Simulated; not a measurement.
# Sb started on a Cd site in chalcopyrite CdSiP2, 64 atoms, charge +3

How does the host give way around this defect, what does it cost to form, and which levels does it put into the gap? The levels of theory are PBEsol and HSE06.

All numbers are computed with an electronic-structure code (PAW, plane waves).

## 1. Starting point

64 atoms (15 Cd, 1 Sb, 16 Si, 32 P); a = 11.289 Å, b = 11.289 Å, c = 10.501 Å, α = 90.00°, β = 90.00°, γ = 90.00°. All atoms were shaken off their sites by about 0.02 Å along each axis; atoms next to an added one may be pushed further to make room. Defect site 1: (0.500, 0.250, 0.250).

Plan of the steps: (2) PBEsol relaxation at the single k point (¼, ¼, ¼), on 1 × NVIDIA GB200 with 8 threads of Arm Neoverse-V2; (3) HSE06 single point at the single k point (¼, ¼, ¼), on 1 × NVIDIA GB200 with 8 threads of Arm Neoverse-V2.

## 2. PBEsol relaxation in the fixed cell

The input, in.yaml:

```yaml
crystal:
  lattice:
    - [11.289455, -0.000062, -0.000028]
    - [-0.000062, 11.289455, -0.000028]
    - [-0.000025, -0.000025, 10.500629]
  atoms:
    - { symbol: Cd, position: [0.002501, 0.999101, 0.997646] }
    - { symbol: Cd, position: [0.999129, 0.501715, 0.999966] }
    - { symbol: Cd, position: [0.500218, 0.000660, 0.996904] }
    - { symbol: Cd, position: [0.499179, 0.498637, 0.998345] }
    - { symbol: Cd, position: [0.006081, 0.250991, 0.248583] }
    - { symbol: Cd, position: [0.999124, 0.750998, 0.249324] }
    - { symbol: Cd, position: [0.498250, 0.746329, 0.249145] }
    - { symbol: Cd, position: [0.248660, 0.003255, 0.746667] }
    - { symbol: Cd, position: [0.251862, 0.497478, 0.747098] }
    - { symbol: Cd, position: [0.749759, 0.003226, 0.747659] }
    - { symbol: Cd, position: [0.751388, 0.498083, 0.749813] }
    - { symbol: Cd, position: [0.248091, 0.251762, 0.500924] }
    - { symbol: Cd, position: [0.250629, 0.747314, 0.499103] }
    - { symbol: Cd, position: [0.748375, 0.249340, 0.500830] }
    - { symbol: Cd, position: [0.750417, 0.748282, 0.498943] }
    - { symbol: Sb, position: [0.496913, 0.250689, 0.249813] }
    - { symbol: Si, position: [0.001749, 0.998806, 0.497842] }
    - { symbol: Si, position: [0.999843, 0.498927, 0.499335] }
    - { symbol: Si, position: [0.499401, 0.001933, 0.500961] }
    - { symbol: Si, position: [0.501400, 0.499563, 0.496194] }
    - { symbol: Si, position: [0.250338, 0.997423, 0.253505] }
    - { symbol: Si, position: [0.249839, 0.498841, 0.249468] }
    - { symbol: Si, position: [0.749939, 0.001425, 0.252528] }
    - { symbol: Si, position: [0.750793, 0.499700, 0.248750] }
    - { symbol: Si, position: [0.252019, 0.251124, 0.000935] }
    - { symbol: Si, position: [0.250793, 0.750842, 0.000159] }
    - { symbol: Si, position: [0.751731, 0.250010, 0.000521] }
    - { symbol: Si, position: [0.750437, 0.750096, 0.998723] }
    - { symbol: Si, position: [0.000321, 0.246610, 0.747918] }
    - { symbol: Si, position: [0.001172, 0.748329, 0.751026] }
    - { symbol: Si, position: [0.502576, 0.250103, 0.751164] }
    - { symbol: Si, position: [0.499364, 0.748123, 0.749706] }
    - { symbol: P, position: [0.145332, 0.125241, 0.124822] }
    - { symbol: P, position: [0.146394, 0.623973, 0.122994] }
    - { symbol: P, position: [0.646708, 0.124761, 0.124217] }
    - { symbol: P, position: [0.646492, 0.625118, 0.123286] }
    - { symbol: P, position: [0.102696, 0.124631, 0.627978] }
    - { symbol: P, position: [0.105484, 0.623430, 0.624334] }
    - { symbol: P, position: [0.601788, 0.126907, 0.624721] }
    - { symbol: P, position: [0.601824, 0.623791, 0.623928] }
    - { symbol: P, position: [0.353627, 0.370299, 0.125795] }
    - { symbol: P, position: [0.353426, 0.875841, 0.123861] }
    - { symbol: P, position: [0.854487, 0.376781, 0.126264] }
    - { symbol: P, position: [0.852309, 0.876170, 0.123368] }
    - { symbol: P, position: [0.376767, 0.103528, 0.379534] }
    - { symbol: P, position: [0.375417, 0.603045, 0.377672] }
    - { symbol: P, position: [0.873446, 0.102958, 0.374856] }
    - { symbol: P, position: [0.875444, 0.604539, 0.378312] }
    - { symbol: P, position: [0.126928, 0.397832, 0.374552] }
    - { symbol: P, position: [0.121336, 0.892997, 0.377957] }
    - { symbol: P, position: [0.623912, 0.394855, 0.375562] }
    - { symbol: P, position: [0.626408, 0.897233, 0.377126] }
    - { symbol: P, position: [0.124748, 0.352646, 0.872029] }
    - { symbol: P, position: [0.127412, 0.854959, 0.875270] }
    - { symbol: P, position: [0.626700, 0.352383, 0.875423] }
    - { symbol: P, position: [0.626738, 0.855039, 0.872226] }
    - { symbol: P, position: [0.394850, 0.378226, 0.625308] }
    - { symbol: P, position: [0.395857, 0.874951, 0.625640] }
    - { symbol: P, position: [0.896049, 0.375407, 0.624309] }
    - { symbol: P, position: [0.896488, 0.874304, 0.620854] }
    - { symbol: P, position: [0.376456, 0.148801, 0.874045] }
    - { symbol: P, position: [0.374115, 0.645679, 0.872855] }
    - { symbol: P, position: [0.876981, 0.145392, 0.874438] }
    - { symbol: P, position: [0.874361, 0.647249, 0.879204] }
  symmetry: { detect: false }
kpoints:
  mp_grid: { grid: [1, 1, 1], shift: [0.25, 0.25, 0.25] }
hamiltonian:
  xc: pbesol
total_charge: 3
scf:
  occupations: { method: fermi_dirac, width: 0.01 }
relax:
  f_tol: 0.03
  max_steps: 80
  escape_saddle: false
  adjacent_minimum: "off"
output:
  forces: true
  eigenvalues: true
  populations: true
  charged_corrections: { epsilon: 10 }
```

Run with:

```console
dft run in.yaml --threads 8 --pin off --max-ram 118750MiB --runs-dir r --events-out ev --progress --plain --backend cuda --devices 0, --max-vram 170GiB
```

After this run come: Single point with HSE06.

**Question.** What will these runs give? Wanted: for each run, formation energy; host gap; top filled to lowest empty.

**Answer**, as computed:

| level | time | formation energy (eV) | host gap (eV) | top filled to lowest empty (eV) |
| --- | --- | --- | --- | --- |
| PBEsol, relaxation | 4.7 s (GPU) | 1.88 | 1.21 | 0.63 |
| HSE06 | 20 s (GPU) | 1.00 | 2.00 | 1.30 |

```
     quantity                             value
   relaxation  5 recorded steps, 0.99 eV gained
largest shift                     0.15 Å (Si21)
```

The relaxation lowers the energy by 0.99 eV; the largest shift is 0.15 Å (Si21). Part of this undoes the random shake of the start. The formation energy at E_F = VBM goes from 1.88 eV (PBEsol) to 1.00 eV (HSE06), as the host gap goes from 1.21 to 2.00 eV. The reservoirs are the elements' reference phases; where the defect changes the composition, the value depends on that choice. HSE06 puts 2 localised levels over 0.1 eV inside the gap, at 1.21 (empty), 1.89 (empty) eV, the tightest of them shared by about 11 atoms. Those within 0.2 eV of an edge lie within the error of lining up the edges. No spin–orbit coupling is included; with elements this heavy it would shift the edges. The host's edges were read at Γ, so band-like levels at this k point need not coincide with them. Finite-cell errors of some tenths of an eV remain in such numbers. The dielectric constant of 10 in the correction is an assumed value.
